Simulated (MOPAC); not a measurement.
# PM7 (COSMO ε = 3, surface segments 12) run of [CH3AlBrCl2]− (SMILES Cl[CH2][AlH-]([Cl])[Br])

Aim: the energy change on altering one bond length of [CH3AlBrCl2]− at PM7 (COSMO ε = 3, surface segments 12), from 2 runs. 

The calculation is run with MOPAC 23.2.5.

4 further runs of the same task are left out: 4 set aside as unsound or not needed.

## 1. The molecule

[CH3AlBrCl2]−: 8 atoms, total charge -1, spin state singlet. SMILES: `Cl[CH2][AlH-]([Cl])[Br]`. Geometry: a GFN2-xTB relaxation, a rough one for these elements and not checked as a minimum. This is one conformer, not always the lowest.

Bond lengths: Cl1–C2 1.804 Å, C2–Al3 2.071 Å, Al3–Cl4 2.074 Å, Al3–Br5 2.307 Å, C2–H6 1.098 Å, C2–H7 1.100 Å, Al3–H8 1.570 Å. Some angles: Cl1–C2–Al3 120.1°, C2–Al3–Cl4 113.5°, C2–Al3–Br5 108.2°, Cl4–Al3–Br5 113.3°, Cl1–C2–H6 104.1°, Cl1–C2–H7 104.1°, Al3–C2–H6 114.6°, Al3–C2–H7 107.5°, C2–Al3–H8 103.6°, Cl4–Al3–H8 110.8°.

## 2. Energy and gradient at PM7 (COSMO ε = 3, surface segments 12)

File run.py:

```python
from ase.calculators.mopac import MOPAC
from ase import Atoms

mol = Atoms(
    ['Cl', 'C', 'Al', 'Cl', 'Br', 'H', 'H', 'H'],
    positions=[
        [2.415880, 0.508610, -0.008100],
        [0.829350, -0.019410, 0.670360],
        [-0.842090, -0.108460, -0.548610],
        [-0.404210, -0.575490, -2.521390],
        [-2.008570, 1.868320, -0.314720],
        [0.705970, 0.595940, 1.571240],
        [1.022190, -1.036310, 1.041600],
        [-1.718520, -1.233200, 0.109610],
    ],
)
calc = MOPAC(label="job", method="PM7", task="1SCF GRADIENTS EPS=3 NSPA=12 SHIFT=50 ITRY=100 AUX(PRECISION=9) THREADS=1", charge=-1)
mol.calc = calc
energy = mol.get_potential_energy()
print(f"heat of formation: {energy:.6f} eV")
print("forces (eV/A):")
for sym, f in zip(mol.get_chemical_symbols(), mol.get_forces()):
    print(f"{sym:2s} {f[0]:10.5f} {f[1]:10.5f} {f[2]:10.5f}")
print("dipole (e A):", mol.get_dipole_moment().round(4))
```

Launch:

```
$ export ASE_MOPAC_COMMAND="mopac PREFIX.mop > /dev/null 2>&1"
$ python run.py
```

What it wrote:

```text
heat of formation: -7.533840 eV
forces (eV/A):
Cl   -0.34077    0.02617   -0.17044
C     2.63575    0.02378    1.83416
Al   -1.22853    1.48358   -1.69176
Cl    0.05533   -0.06780   -0.20587
Br    0.31749   -0.70420    0.00479
H    -0.53735    0.15430   -0.20458
H    -0.47337   -0.29376   -0.31709
H    -0.42855   -0.62207    0.75078
dipole (e A): [-0.0283  0.4189  0.2448]
```

The calculator wrote job.mop:

```
PM7 1SCF GRADIENTS EPS=3 NSPA=12 SHIFT=50 ITRY=100 AUX(PRECISION=9) THREADS=1 DISP RELSCF=0.0001 CHARGE=-1 
Title: ASE calculation

 Cl 2.41588 1 0.50861 1 -0.0081 1
 C  0.82935 1 -0.01941 1 0.67036 1
 Al -0.84209 1 -0.10846 1 -0.54861 1
 Cl -0.40421 1 -0.57549 1 -2.52139 1
 Br -2.00857 1 1.86832 1 -0.31472 1
 H  0.70597 1 0.59594 1 1.57124 1
 H  1.02219 1 -1.03631 1 1.0416 1
 H  -1.71852 1 -1.2332 1 0.10961 1
```

Run time: 0.34 s. Hardware: 1 thread of Arm Neoverse N1, shared host.

## 3. The distorted shape

File calc.py:

```python
from ase.calculators.mopac import MOPAC
from ase import Atoms

atoms = Atoms(
    ['Cl', 'C', 'Al', 'Cl', 'Br', 'H', 'H', 'H'],
    positions=[
        [3.209376, 0.772697, -0.347429],
        [0.829350, -0.019410, 0.670360],
        [-0.842090, -0.108460, -0.548610],
        [-0.404210, -0.575490, -2.521390],
        [-2.008570, 1.868320, -0.314720],
        [0.705970, 0.595940, 1.571240],
        [1.022190, -1.036310, 1.041600],
        [-1.718520, -1.233200, 0.109610],
    ],
)
mopac = MOPAC(label="job", method="PM7", task="1SCF GRADIENTS EPS=3 SHIFT=50 ITRY=100 NSPA=12 AUX(PRECISION=9) THREADS=1", charge=-1)
atoms.calc = mopac
energy = atoms.get_potential_energy()
print("energy / eV: %.6f" % energy)
print("forces (eV/A):")
for sym, f in zip(atoms.get_chemical_symbols(), atoms.get_forces()):
    print(f"{sym:2s} {f[0]:10.5f} {f[1]:10.5f} {f[2]:10.5f}")
```

Launch:

```
$ export ASE_MOPAC_COMMAND="mopac PREFIX.mop > /dev/null 2>&1"
$ python calc.py
```

What it wrote:

```text
energy / eV: -5.005047
forces (eV/A):
Cl   -1.69682   -0.58839    0.80602
C     1.75476   -0.22291    2.23751
Al   -1.87717    1.99297   -3.36024
Cl    0.02857    0.01530    0.27199
Br    0.57297   -1.07207    0.07989
H     0.67975    0.56124   -0.46506
H     0.67068   -0.07448   -0.57827
H    -0.13275   -0.61166    1.00817
```

The calculator wrote job.mop:

```
PM7 1SCF GRADIENTS EPS=3 SHIFT=50 ITRY=100 NSPA=12 AUX(PRECISION=9) THREADS=1 DISP RELSCF=0.0001 CHARGE=-1 
Title: ASE calculation

 Cl 3.209376 1 0.772697 1 -0.347429 1
 C  0.82935 1 -0.01941 1 0.67036 1
 Al -0.84209 1 -0.10846 1 -0.54861 1
 Cl -0.40421 1 -0.57549 1 -2.52139 1
 Br -2.00857 1 1.86832 1 -0.31472 1
 H  0.70597 1 0.59594 1 1.57124 1
 H  1.02219 1 -1.03631 1 1.0416 1
 H  -1.71852 1 -1.2332 1 0.10961 1
```

Run time: 0.34 s. Hardware: 1 thread of Arm Neoverse N1, shared host.

## 4. Outcome

Level: PM7 (COSMO ε = 3, surface segments 12).

| quantity | value |
| --- | --- |
| first shape: total energy | -36.44090 Eh |
| first shape: HOMO energy | -8.38 eV |
| first shape: LUMO energy | 2.42 eV |
| first shape: HOMO–LUMO gap | 10.79 eV |
| first shape: dispersion energy | -4.28 kJ/mol |
| first shape: heat of formation at this unrelaxed shape | -173.7 kcal/mol |
| first shape: largest force on an atom | 3.211 eV/Å |
| distorted shape: total energy | -36.34798 Eh |
| distorted shape: HOMO energy | -8.85 eV |
| distorted shape: LUMO energy | -0.80 eV |
| distorted shape: HOMO–LUMO gap | 8.05 eV |
| distorted shape: dispersion energy | -4.25 kJ/mol |
| distorted shape: heat of formation at this unrelaxed shape | -115.4 kcal/mol |
| distorted shape: largest force on an atom | 4.334 eV/Å |
| energy change with the Cl1–C2 bond stretched from 1.804 to 2.707 Å | 2.529 eV |

What this shows: With the Cl1–C2 bond stretched from 1.804 to 2.707 Å the energy rises by 2.53 eV (244 kJ/mol). The first shape isn't relaxed at this level, so the change isn't measured from a minimum. The largest force (first shape) is 3.21 eV/Å: the shape isn't a stationary point for this species at this level.
